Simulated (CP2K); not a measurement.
**PM3 run of CH3AlO2 (SMILES O=C[O][AlH2])**

Aim: the energy change on altering one bond length of CH3AlO2 at PM3, from 2 runs. 

Program for the calculation: CP2K 2026.2.

2 further runs of the same task are left out: 2 set aside as unsound or not needed.

## 1. The structure to begin with

The species is CH3AlO2 (7 atoms), meant as a singlet with charge 0. As SMILES, `O=C[O][AlH2]`. Geometry: a GFN2-xTB relaxation, a rough one for these elements and not checked as a minimum. This is one conformer, not always the lowest.

Bond lengths: O1–C2 1.188 Å, C2–O3 1.329 Å, O3–Al4 1.672 Å, C2–H5 1.106 Å, Al4–H6 1.528 Å, Al4–H7 1.529 Å. Angles: O1–C2–O3 124.8°, C2–O3–Al4 173.9°, O1–C2–H5 123.5°, O3–C2–H5 111.7°, O3–Al4–H6 115.0°, O3–Al4–H7 121.2°, H6–Al4–H7 123.8°.

## 2. Energy and gradient at PM3

qs.inp

```
&GLOBAL
   PROJECT qs
   RUN_TYPE ENERGY_FORCE
   PRINT_LEVEL MEDIUM
&END
&FORCE_EVAL
   METHOD QS
   &DFT
      CHARGE 0
      MULTIPLICITY 1
      ! Quickstep
      &QS
         METHOD PM3
         EPS_DEFAULT 1.0E-10
         &SE
            &COULOMB
               CUTOFF [angstrom] 50
               RC_RANGE [angstrom] 0
            &END
            &EXCHANGE
               CUTOFF [angstrom] 50
               RC_RANGE [angstrom] 0
            &END
         &END
      &END
      &POISSON
         PERIODIC NONE
         POISSON_SOLVER ANALYTIC
      &END
      &SCF
         SCF_GUESS ATOMIC
         EPS_SCF 1.0E-06
         MAX_SCF 80
         ADDED_MOS 4
         &DIAGONALIZATION
            ALGORITHM STANDARD
         &END
         &MIXING
            METHOD DIRECT_P_MIXING
            ALPHA 0.4
         &END
      &END
      &PRINT
         &MOMENTS
            PERIODIC F
            REFERENCE COM
            MAX_MOMENT 1
         &END
         &MO ON
            ENERGIES T
            OCCUPATION_NUMBERS T
            NDIGITS 6
            &EACH
               QS_SCF 0
            &END
            ADD_LAST NUMERIC
         &END
         &HIRSHFELD OFF
         &END
      &END
   &END
   &SUBSYS
      ! vacuum box
      &CELL
         ABC [angstrom] 20 20.7 18.3
         PERIODIC NONE
      &END
      &COORD
         UNIT bohr
         O      1.4878948    -4.1978754     0.5549181
         C      1.8402531    -2.0129174     0.9270240
         O      0.3154898    -0.1663904     0.1692439
         Al    -1.8007389     1.9162957    -0.9123976
         H      3.4991681    -1.2707463     1.9598161
         H     -1.1920203     4.6806248    -0.3423617
         H     -4.1500464     1.0510090    -2.3562239
      &END
      &TOPOLOGY
         &CENTER_COORDINATES
         &END
      &END
   &END
   &PRINT
      &FORCES ON
      &END
   &END
&END
```

The run is started by

```bash
$ OMP_NUM_THREADS=1 cp2k.psmp qs.inp > qs.out
```

Output:

```text
CP2K| version string:                                       CP2K version 2026.2
[...]
 GLOBAL| Method name                                                        CP2K
[...]
 GLOBAL| Run type                                                   ENERGY_FORCE
[...]
                             - Atoms:                                          7
[...]
                             - Spherical basis functions:                     19
[...]
 Number of electrons:                                                         22
[...]
     1 P_Mix/Diag. 0.40E+00    0.0     0.73271219       -24.4961683224 -2.45E+01
[...]
    18 DIIS/Diag.  0.26E-06    0.0     0.00000083       -29.4178060445 -1.18E-11
  *** SCF run converged in    18 steps ***
  Core-core repulsion energy [eV]:                           1182.18202096230561
  Core Hamiltonian energy [eV]:                             -1299.45005500012803
  Two-electron integral energy [eV]:                        -1366.46235691328093
  Electronic energy [eV]:                                   -1982.68123345676827
  Total energy [eV]:                                         -800.49921249446288
  Atomic reference energy [eV]:                               798.80007365896984
  Heat of formation [kcal/mol]:                               -39.18307549339087
[...]
 SE_DIPOLE| Moment [Debye]         -0.47960382      -2.18575423      -0.44796981
 SE_DIPOLE| Derivative [a.u.]       0.00000000       0.00000000       0.00000000
 ENERGY| Total FORCE_EVAL ( QS ) energy [hartree]            -29.417806044495784
 FORCES| Atomic forces [hartree/bohr]
 FORCES|   Atom     x               y               z               |f|
 FORCES|      1 -1.94231092E-02 -3.21644609E-02 -1.38799642E-02   4.00557502E-02
 FORCES|      2  1.63107006E-02  4.73948849E-02  1.32373049E-02   5.18414921E-02
 FORCES|      3  2.36144952E-02 -3.17999342E-02  1.14208901E-02   4.12227720E-02
 FORCES|      4 -1.34271811E-02  7.66876377E-03 -7.25441666E-03   1.70799793E-02
 FORCES|      5 -1.00354395E-03  1.80713995E-03 -4.80184414E-04   2.12212920E-03
 FORCES|      6 -2.84291302E-03  3.79154272E-03 -1.39360252E-03   4.93964357E-03
 FORCES|      7 -3.22844858E-03  3.30206381E-03 -1.65002718E-03   4.90398769E-03
 FORCES| Sum     6.93889390E-16  9.85322934E-16  2.08166817E-16
 FORCES| Total atomic force                                       1.22297882E-15
[...]
```

It took 1.1 s on 1 thread of Intel Xeon Platinum 8375C at 2.90GHz (Ice Lake), shared host; peak memory 0.19 GiB.

## 3. The distorted shape

mol.inp

```
&GLOBAL
   PROJECT_NAME mol
   RUN_TYPE ENERGY_FORCE
   PRINT_LEVEL MEDIUM
&END

&FORCE_EVAL
   METHOD QS
   &DFT
      &QS
         METHOD PM3
         EPS_DEFAULT 1.0E-10
         &SE
            &COULOMB
               CUTOFF [angstrom] 50
               RC_RANGE [angstrom] 0
            &END
            &EXCHANGE
               CUTOFF [angstrom] 50
               RC_RANGE [angstrom] 0
            &END
         &END
      &END
      &POISSON
         PERIODIC NONE
         POISSON_SOLVER ANALYTIC
      &END
      &SCF
         SCF_GUESS ATOMIC
         EPS_SCF 1.0E-06
         MAX_SCF 80
         ADDED_MOS 4
         &DIAGONALIZATION
            ALGORITHM STANDARD
         &END
         &MIXING
            METHOD DIRECT_P_MIXING
            ALPHA 0.4
         &END
      &END
      &PRINT
         &MOMENTS
            PERIODIC F
            REFERENCE COM
            MAX_MOMENT 1
         &END
         &MO ON
            ENERGIES T
            OCCUPATION_NUMBERS T
            NDIGITS 6
            &EACH
               QS_SCF 0
            &END
            ADD_LAST NUMERIC
         &END
         &HIRSHFELD OFF
         &END
      &END
   &END
   &SUBSYS
      &CELL
         ABC 20.4 20.7 18.5
         PERIODIC NONE
      &END
      &COORD
         UNIT bohr
         O      0.9072877    -4.4576296     0.1934494
         C      1.2596461    -2.2726716     0.5655553
         O     -0.2651172    -0.4261446    -0.1922248
         Al    -2.3813459     1.6565415    -1.2738663
         H      3.4991681    -1.2707463     1.9598161
         H     -1.7726274     4.4208706    -0.7038304
         H     -4.7306535     0.7912548    -2.7176926
      &END
      &TOPOLOGY
         &CENTER_COORDINATES
         &END
      &END
   &END
   &PRINT
      &FORCES ON
      &END
   &END
&END
```

The run is started by

```bash
$ OMP_NUM_THREADS=1 cp2k.psmp mol.inp > mol.out
```

Output:

```text
CP2K| version string:                                       CP2K version 2026.2
[...]
 GLOBAL| Method name                                                        CP2K
[...]
 GLOBAL| Run type                                                   ENERGY_FORCE
[...]
                             - Atoms:                                          7
[...]
                             - Spherical basis functions:                     19
[...]
 Number of electrons:                                                         22
[...]
     1 P_Mix/Diag. 0.40E+00    0.0     0.68844676       -24.5907187781 -2.46E+01
[...]
    19 DIIS/Diag.  0.84E-07    0.0     0.00000021       -29.3780017730 -1.63E-12
  *** SCF run converged in    19 steps ***
  Core-core repulsion energy [eV]:                           1163.72997828859684
  Core Hamiltonian energy [eV]:                             -1295.82627941803571
  Two-electron integral energy [eV]:                        -1334.63956411018876
  Electronic energy [eV]:                                   -1963.14606147312998
  Total energy [eV]:                                         -799.41608318453314
  Atomic reference energy [eV]:                               798.80007365896984
  Heat of formation [kcal/mol]:                               -14.20551825465720
[...]
 SE_DIPOLE| Moment [Debye]         -0.41379691      -2.18199157      -0.40899041
 SE_DIPOLE| Derivative [a.u.]       0.00000000       0.00000000       0.00000000
 ENERGY| Total FORCE_EVAL ( QS ) energy [hartree]            -29.378001773030892
 FORCES| Atomic forces [hartree/bohr]
 FORCES|   Atom     x               y               z               |f|
 FORCES|      1 -1.02530546E-02 -1.97218835E-02 -7.54431392E-03   2.34732719E-02
 FORCES|      2  6.22591446E-02  6.99594756E-02  4.19926742E-02   1.02634858E-01
 FORCES|      3  3.36328087E-02 -3.74907990E-02  1.68847727E-02   5.31208187E-02
 FORCES|      4 -1.25853312E-02  8.73206713E-03 -6.67644007E-03   1.67097100E-02
 FORCES|      5 -6.71701829E-02 -2.83467133E-02 -4.17054229E-02   8.39923326E-02
 FORCES|      6 -2.95317380E-03  3.82499589E-03 -1.45550414E-03   5.04681299E-03
 FORCES|      7 -2.93021073E-03  3.04285727E-03 -1.49576590E-03   4.48134254E-03
 FORCES| Sum     5.27355937E-16 -1.38777878E-16 -1.21430643E-16
 FORCES| Total atomic force                                       5.58667150E-16
[...]
```

It took 1.1 s on 1 thread of Intel Xeon Platinum 8375C at 2.90GHz (Ice Lake), shared host; peak memory 0.18 GiB.

## 4. Outcome

Level: PM3.

```
                                                         quantity           value
                                        first shape: total energy    -29.41781 Eh
                                       first shape: dipole moment          2.28 D
                                         first shape: HOMO energy       -10.50 eV
                                         first shape: LUMO energy        -2.02 eV
                                       first shape: HOMO–LUMO gap         8.48 eV
           first shape: heat of formation at this unrelaxed shape  -39.2 kcal/mol
                            first shape: largest force on an atom      2.666 eV/Å
                                    distorted shape: total energy    -29.37800 Eh
                                   distorted shape: dipole moment          2.26 D
                                     distorted shape: HOMO energy       -10.39 eV
                                     distorted shape: LUMO energy        -2.03 eV
                                   distorted shape: HOMO–LUMO gap         8.36 eV
       distorted shape: heat of formation at this unrelaxed shape  -14.2 kcal/mol
                        distorted shape: largest force on an atom      5.278 eV/Å
energy change with the C2–H5 bond stretched from 1.106 to 1.493 Å        1.083 eV
```

**Reading.** With the C2–H5 bond stretched from 1.106 to 1.493 Å the energy rises by 1.08 eV (105 kJ/mol). The first shape isn't relaxed at this level, so the change isn't measured from a minimum. The largest force (first shape) is 2.67 eV/Å: the shape isn't a stationary point for this species at this level.
